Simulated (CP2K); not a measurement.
**C8H6BF3Se (SMILES CC#CB1C=CC=C(C(F)(F)F)[Se]1): IPEA1-xTB**

Aim: the energy change on altering one bond length of C8H6BF3Se at IPEA1-xTB, from 2 runs. 

The results are computed with CP2K 2026.2.

## Step 1: The structure to begin with

C8H6BF3Se: 19 atoms, total charge 0, spin state singlet. SMILES: `CC#CB1C=CC=C(C(F)(F)F)[Se]1`. Geometry: a GFN2-xTB relaxation, a rough one for these elements and not checked as a minimum.

Some bond lengths: C1–C2 1.443 Å, C2–C3 1.209 Å, C3–B4 1.501 Å, B4–C5 1.523 Å, C5–C6 1.360 Å, C6–C7 1.419 Å, C7–C8 1.357 Å, C8–C9 1.497 Å, C9–F10 1.342 Å, C9–F11 1.348 Å, C9–F12 1.342 Å, B4–Se13 1.927 Å, C8–Se13 1.864 Å, C1–H14 1.090 Å, C1–H15 1.090 Å, C1–H16 1.090 Å. Some angles: C1–C2–C3 179.8°, C2–C3–B4 179.1°, C3–B4–C5 122.2°, C3–B4–Se13 118.5°, C5–B4–Se13 119.3°, B4–C5–C6 125.5°, C5–C6–C7 125.0°, C6–C7–C8 125.4°, C7–C8–C9 118.9°, C7–C8–Se13 126.5°.

## Step 2: Energy and forces at IPEA1-xTB

File mol.inp:

```
&GLOBAL
    PROJECT_NAME mol
    RUN_TYPE ENERGY_FORCE
    PRINT_LEVEL MEDIUM
&END

&FORCE_EVAL
    METHOD Quickstep
    &DFT
        &QS
            METHOD XTB
            EPS_DEFAULT 1.0E-10
            &XTB
                GFN_TYPE TBLITE
                &TBLITE
                    METHOD IPEA1
                &END
                CHECK_ATOMIC_CHARGES F
            &END
        &END
        &POISSON
            PERIODIC NONE
            POISSON_SOLVER ANALYTIC
        &END
        &SCF
            SCF_GUESS ATOMIC
            EPS_SCF 1.0E-06
            MAX_SCF 150
            ADDED_MOS 4
            &DIAGONALIZATION
                ALGORITHM STANDARD
            &END
            &MIXING
                METHOD DIRECT_P_MIXING
                ALPHA 0.4
            &END
            &SMEAR ON
                METHOD FERMI_DIRAC
                ELECTRONIC_TEMPERATURE [K] 300
            &END
        &END
        &PRINT
            &MOMENTS
                PERIODIC F
                REFERENCE COM
                MAX_MOMENT 1
            &END
            &MO ON
                ENERGIES T
                OCCUPATION_NUMBERS T
                NDIGITS 6
                &EACH
                    QS_SCF 0
                &END
                ADD_LAST NUMERIC
            &END
            &HIRSHFELD OFF
            &END
        &END
    &END
    &SUBSYS
        &CELL
            ABC 17.7 13.4 10
            PERIODIC NONE
        &END
        &COORD
            C      4.534170     7.391825     4.740620
            C      5.959870     7.170015     4.727870
            C      7.154130     6.984245     4.721830
            B      8.633460     6.730875     4.716850
            C      9.216470     5.324055     4.726100
            C     10.541800     5.018175     4.730150
            C     11.596770     5.967455     4.723630
            C     11.441130     7.315765     4.701960
            C     12.658740     8.186165     4.734210
            F     13.678640     7.691845     4.014800
            F     13.133930     8.349155     5.985200
            F     12.419620     9.419385     4.262900
            Se     9.825590     8.244785     4.700130
            H      4.294740     8.329695     4.239600
            H      4.181370     7.443485     5.770840
            H      4.021360     6.574145     4.234020
            H      8.533150     4.482755     4.732310
            H     10.852080     3.980615     4.740160
            H     12.608260     5.580615     4.728190
        &END
    &END
    &PRINT
        &FORCES ON
        &END
    &END
&END
```

On the command line:

```bash
OMP_NUM_THREADS=1 cp2k.psmp -i mol.inp > mol.out 2>&1
```

The log of the run:

```text
CP2K| version string:                                       CP2K version 2026.2
[...]
 GLOBAL| Method name                                                        CP2K
[...]
 GLOBAL| Run type                                                   ENERGY_FORCE
[...]
                             - Atoms:                                         19
[...]
                             - Spherical basis functions:                     81
[...]
 Number of electrons:                                                         68
[...]
  *** SCF run converged in    21 steps ***
[...]
  Fermi energy:                                                -0.33330497708533
[...]
 TB_DIPOLE| Moment [Debye]         -2.38245890      -1.49944623      -0.04380282
 TB_DIPOLE| Derivative [a.u.]       0.00000000       0.00000000       0.00000000
[...]
 ENERGY| Total FORCE_EVAL ( QS ) energy [hartree]            -43.908077401026880
 FORCES| Atomic forces [hartree/bohr]
 FORCES|   Atom     x               y               z               |f|
 FORCES|      1  5.68374143E-03 -5.89160800E-04 -3.19125277E-04   5.72309951E-03
 FORCES|      2 -5.18193781E-03  1.78189462E-03  1.89595682E-04   5.48302603E-03
 FORCES|      3 -3.01652782E-03  7.38971881E-04 -9.88709368E-05   3.10729706E-03
 FORCES|      4 -5.21468126E-04  1.12295501E-03  2.78982513E-05   1.23844066E-03
 FORCES|      5 -1.48521063E-03  2.30522960E-03  7.12865443E-05   2.74317624E-03
 FORCES|      6  7.35760501E-03  2.13057832E-03 -1.20138473E-04   7.66081906E-03
 FORCES|      7 -6.73077958E-03  1.31426928E-02 -6.40194482E-04   1.47798382E-02
 FORCES|      8  1.55015325E-02 -9.27609831E-03  1.12529895E-03   1.80999947E-02
 FORCES|      9 -3.24338833E-03  5.62178713E-03 -1.53062625E-03   6.66834876E-03
 FORCES|     10 -1.04602745E-03 -5.81413799E-03 -3.11294897E-03   6.67748645E-03
 FORCES|     11 -2.88465372E-03 -3.37346026E-03  6.15835480E-03   7.59123146E-03
 FORCES|     12 -5.40782559E-03  3.19773510E-03 -2.62812929E-03   6.81007716E-03
 FORCES|     13  9.27889651E-03 -1.78643584E-03  2.07101428E-04   9.45156942E-03
[...]
```

Run time: 1.1 s. Hardware: 1 thread of AMD EPYC 7R43 (Zen 3), shared host; peak memory 0.19 GiB.

## Step 3: The distorted shape, same level

File mol.inp:

```
&GLOBAL
    PROJECT mol
    RUN_TYPE ENERGY_FORCE
    PRINT_LEVEL MEDIUM
&END GLOBAL
&FORCE_EVAL
    METHOD QUICKSTEP
    &DFT
        &QS
            METHOD XTB
            EPS_DEFAULT 1.0E-10
            &XTB
                GFN_TYPE TBLITE
                &TBLITE
                    METHOD IPEA1
                &END TBLITE
                CHECK_ATOMIC_CHARGES F
            &END XTB
        &END QS
        &POISSON
            PERIODIC NONE
            POISSON_SOLVER ANALYTIC
        &END POISSON
        &SCF
            SCF_GUESS ATOMIC
            EPS_SCF 1.0E-06
            MAX_SCF 150
            ADDED_MOS 4
            &DIAGONALIZATION
                ALGORITHM STANDARD
            &END DIAGONALIZATION
            &MIXING
                METHOD DIRECT_P_MIXING
                ALPHA 0.4
            &END MIXING
            &SMEAR ON
                METHOD FERMI_DIRAC
                ELECTRONIC_TEMPERATURE [K] 300
            &END SMEAR
        &END SCF
        &PRINT
            &MOMENTS
                PERIODIC F
                REFERENCE COM
                MAX_MOMENT 1
            &END MOMENTS
            &MO ON
                ENERGIES T
                OCCUPATION_NUMBERS T
                NDIGITS 6
                &EACH
                    QS_SCF 0
                &END EACH
                ADD_LAST NUMERIC
            &END MO
            &HIRSHFELD OFF
            &END HIRSHFELD
        &END PRINT
    &END DFT
    ! structure
    &SUBSYS
        ! box in angstrom
        &CELL
            ABC 17.7 13.3 10
            PERIODIC NONE
        &END CELL
        &COORD
            C      4.534170     7.403498     4.740620
            C      5.959870     7.181688     4.727870
            C      7.154130     6.995918     4.721830
            B      8.633460     6.742548     4.716850
            C      9.216470     5.335728     4.726100
            C     10.541800     5.029848     4.730150
            C     11.596770     5.979128     4.723630
            C     11.441130     7.327438     4.701960
            C     12.658740     8.197838     4.734210
            F     13.678640     7.703518     4.014800
            F     13.133930     8.360828     5.985200
            F     12.443536     9.307713     4.310040
            Se     9.825590     8.256458     4.700130
            H      4.294740     8.341368     4.239600
            H      4.181370     7.455158     5.770840
            H      4.021360     6.585818     4.234020
            H      8.533150     4.494428     4.732310
            H     10.852080     3.992288     4.740160
            H     12.608260     5.592288     4.728190
        &END COORD
    &END SUBSYS
    &PRINT
        &FORCES ON
        &END FORCES
    &END PRINT
&END FORCE_EVAL
```

On the command line:

```bash
OMP_NUM_THREADS=1 cp2k.psmp -i mol.inp -o mol.out
```

The log of the run:

```text
CP2K| version string:                                       CP2K version 2026.2
[...]
 GLOBAL| Method name                                                        CP2K
[...]
 GLOBAL| Run type                                                   ENERGY_FORCE
[...]
                             - Atoms:                                         19
[...]
                             - Spherical basis functions:                     81
[...]
 Number of electrons:                                                         68
[...]
  *** SCF run converged in    20 steps ***
[...]
  Fermi energy:                                                -0.33154601140578
[...]
 TB_DIPOLE| Moment [Debye]         -2.33457782      -1.00885405      -0.21847331
 TB_DIPOLE| Derivative [a.u.]       0.00000000       0.00000000       0.00000000
[...]
 ENERGY| Total FORCE_EVAL ( QS ) energy [hartree]            -43.889377662319419
 FORCES| Atomic forces [hartree/bohr]
 FORCES|   Atom     x               y               z               |f|
 FORCES|      1  5.65536084E-03 -5.95181726E-04 -3.01976782E-04   5.69460600E-03
 FORCES|      2 -5.05113684E-03  1.76196244E-03  1.82368590E-04   5.35273326E-03
 FORCES|      3 -3.14129638E-03  8.41242435E-04 -1.06532824E-04   3.25373340E-03
 FORCES|      4 -3.15841338E-04  6.93099840E-04 -3.74810102E-05   7.62592922E-04
 FORCES|      5 -1.68741262E-03  2.59642688E-03  2.72765010E-05   3.09669791E-03
 FORCES|      6  7.55923259E-03  1.48894181E-03 -4.56159469E-04   7.71796777E-03
 FORCES|      7 -9.14067014E-03  1.18485272E-02 -5.33637689E-04   1.49741182E-02
 FORCES|      8  1.49423520E-02 -2.23510248E-02  4.82993381E-03   2.73161208E-02
 FORCES|      9  3.41137483E-03 -9.56458294E-02  3.43983624E-02   1.01700587E-01
 FORCES|     10  1.74572410E-02 -2.61493436E-02 -9.43327967E-03   3.28257551E-02
 FORCES|     11  7.49451624E-03 -1.35224714E-02  3.07645762E-02   3.44308605E-02
 FORCES|     12 -3.91443216E-02  1.49936399E-01 -6.04476823E-02   1.66334373E-01
 FORCES|     13  1.04370481E-02 -1.70278738E-03  1.94911721E-04   1.05768355E-02
[...]
```

Run time: 1.2 s. Hardware: 1 thread of AMD EPYC 7R43 (Zen 3), shared host; peak memory 0.19 GiB.

## Step 4: Results

At IPEA1-xTB:

| quantity | value |
| --- | --- |
| first shape: total energy | -43.90808 Eh |
| first shape: dipole moment (from atomic charges alone) | 2.82 D |
| first shape: HOMO energy | -11.64 eV |
| first shape: LUMO energy | -8.21 eV |
| first shape: HOMO–LUMO gap | 3.43 eV |
| first shape: dispersion energy | -25.32 kJ/mol |
| first shape: largest force on an atom | 0.931 eV/Å |
| distorted shape: total energy | -43.88938 Eh |
| distorted shape: dipole moment (from atomic charges alone) | 2.55 D |
| distorted shape: HOMO energy | -11.60 eV |
| distorted shape: LUMO energy | -8.16 eV |
| distorted shape: HOMO–LUMO gap | 3.44 eV |
| distorted shape: dispersion energy | -25.35 kJ/mol |
| distorted shape: largest force on an atom | 8.553 eV/Å |
| energy change with the C9–F12 bond shortened from 1.342 to 1.207 Å | 0.509 eV |

With the C9–F12 bond shortened from 1.342 to 1.207 Å the energy rises by 0.51 eV (11.7 kcal/mol). The first shape isn't relaxed at this level, so the change isn't measured from a minimum. The largest force (first shape) is 0.93 eV/Å: the shape isn't a stationary point for this species at this level. The dipole (first shape) comes from point charges on the atoms alone, without atomic dipoles, so it is partial. The dipole (distorted shape) comes from point charges on the atoms alone, without atomic dipoles, so it is partial.
